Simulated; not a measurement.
**UBLYP/cc-pVDZ run of CH5GeS (SMILES [CH3][GeH][SH])**

Aim: the vertical ionisation energy of CH5GeS at UBLYP/cc-pVDZ, from 2 runs. 

The results are computed with an electronic-structure code.

30 further runs of the same task are left out: 1 that didn't finish, 29 set aside as unsound or not needed. Runs told in other sessions of the task aren't counted.

**1. The molecule**

The species is CH5GeS (8 atoms), meant as a doublet with charge 0. As SMILES, `[CH3][GeH][SH]`. The coordinates come from a PBE0-D4/def2-TZVP relaxation. This is one conformer, not always the lowest.

Bond lengths: C1–Ge2 1.967 Å, Ge2–S3 2.230 Å, C1–H4 1.092 Å, C1–H5 1.090 Å, C1–H6 1.091 Å, Ge2–H7 1.552 Å, S3–H8 1.343 Å. Angles: C1–Ge2–S3 110.3°, C1–Ge2–H7 111.2°, S3–Ge2–H7 103.3°, Ge2–C1–H4 108.9°, Ge2–C1–H5 110.3°, Ge2–C1–H6 109.7°, Ge2–S3–H8 94.5°, H4–C1–H5 109.3°, H4–C1–H6 109.5°, H5–C1–H6 109.1°.

**2. A single-point energy at UBLYP/cc-pVDZ**

Input file job.yaml:

```yaml
crystal:
  periodic: [false, false, false]
  atoms:
    - {symbol: C, position_ang: [-0.733300, 0.635200, -0.565800]}
    - {symbol: Ge, position_ang: [0.934600, -0.393300, -0.399900]}
    - {symbol: S, position_ang: [1.033800, -1.391600, 1.591200]}
    - {symbol: H, position_ang: [-0.786300, 1.357800, 0.251000]}
    - {symbol: H, position_ang: [-1.594800, -0.030400, -0.515000]}
    - {symbol: H, position_ang: [-0.745800, 1.162700, -1.520400]}
    - {symbol: H, position_ang: [2.173100, 0.541200, -0.392200]}
    - {symbol: H, position_ang: [-0.189100, -1.938700, 1.495000]}
basis:
  gaussian: {orbitals: cc-pVDZ}
magnetization: {spin_polarized: true, initial_magnetization: 1}
hamiltonian: {xc: {name: BLYP}}
accuracy: high
output: {orbitals: {seedname: orbitals}}
```

Run with:

```sh
$ dft run job.yaml --threads 1 --pin off --max-ram 2610MiB --events-out events.jsonl --progress --plain --runs-dir runs
```

The program printed:

```text
Warning: RAYON_NUM_THREADS=1 ignored (pool sized by the plan → 1); use --threads N
Functional definition: BLYP
  name "BLYP"
  parameter beta = 0.0042
  parameter a = 0.04918
  parameter b = 0.132
  parameter c = 0.2533
  parameter d = 0.349
  exchange = b88_x(beta = beta)
  correlation = lyp_c(a = a, b = b, c = c, d = d)
1953 factors; integrals over basis functions are off by at most 4.5e-9 eV
mean field evaluation 1: about -68463.4777 eV, gradient 4.0e1 eV
mean field evaluation 2: about -68447.4032 eV, gradient 6.0e1 eV
mean field evaluation 4: about -68471.3723 eV, gradient 5.3e0 eV
mean field evaluation 8: about -68471.5564 eV, gradient 1.1e-1 eV
mean field evaluation 16: about -68471.5565 eV, gradient 2.0e-5 eV
mean field -68471.55650082 eV, -2516.2832897174 hartree, gradient 3.6e-8 eV, S^2 0.750993; 0 other end points of the search recorded, 0 dependent functions left out
reference -68471.55655478 eV, -2516.2832917004 hartree; 30, 29 occupied and 54, 55 virtual orbitals, 1953 factors
Total energy: -68471.55655478 eV, -2516.2832917004 hartree
```

Run time: 12 s. Hardware: 1 thread of Arm Neoverse V1, shared host; peak memory 0.28 GiB.

**3. The singlet cation**

job.yaml, as its differences from that of step 2:

```diff
@@ -12,5 +12,7 @@
 basis:
-  gaussian: {orbitals: cc-pVDZ}
-magnetization: {spin_polarized: true, initial_magnetization: 1}
-hamiltonian: {xc: {name: BLYP}}
+  gaussian:
+    orbitals: cc-pVDZ
+total_charge: 1
+hamiltonian:
+  xc: {name: BLYP}
 accuracy: high
```

Run with:

```sh
$ dft run job.yaml --threads 1 --pin off --max-ram 2610MiB --events-out events.jsonl --progress --plain --runs-dir runs
```

The program printed, shortened:

```text
Warning: RAYON_NUM_THREADS=1 ignored (pool sized by the plan → 1); use --threads N
[... 9 set-up lines as earlier in the session ...]
1952 factors; integrals over basis functions are off by at most 4.5e-9 eV
mean field evaluation 1: about -68449.2525 eV, gradient 7.5e1 eV
mean field evaluation 2: about -68412.1169 eV, gradient 1.2e2 eV
mean field evaluation 4: about -68460.3307 eV, gradient 3.1e1 eV
mean field evaluation 8: about -68464.2120 eV, gradient 2.1e-1 eV
mean field evaluation 16: about -68464.2061 eV, gradient 3.3e-5 eV
mean field -68464.20610116 eV, -2516.0131675122 hartree, gradient 5.6e-8 eV, S^2 0.000000; 0 other end points of the search recorded, 0 dependent functions left out
reference -68464.20615205 eV, -2516.0131693821 hartree; 29, 29 occupied and 55, 55 virtual orbitals, 1952 factors
Total energy: -68464.20615205 eV, -2516.0131693821 hartree
```

Run time: 7.8 s. Hardware: 1 thread of Arm Neoverse V1, shared host; peak memory 0.22 GiB.

**4. What came out**

Level: UBLYP/cc-pVDZ.

| quantity | value |
| --- | --- |
| doublet CH5GeS: total energy | -2516.28329 Eh |
| doublet CH5GeS: HOMO energy (highest over α and β) | -4.30 eV |
| doublet CH5GeS: LUMO energy (lowest over α and β) | -3.38 eV |
| doublet CH5GeS: ⟨S²⟩ | 0.751 |
| singlet cation: total energy | -2516.01317 Eh |
| singlet cation: HOMO energy | -12.35 eV |
| singlet cation: LUMO energy | -10.36 eV |
| singlet cation: HOMO–LUMO gap | 1.99 eV |
| vertical ionisation energy (to the singlet cation) | 7.350 eV |

**Reading.** The vertical ionisation energy comes to 7.35 eV (709 kJ/mol). Only the singlet of the ionised species was computed; a triplet could lie lower.
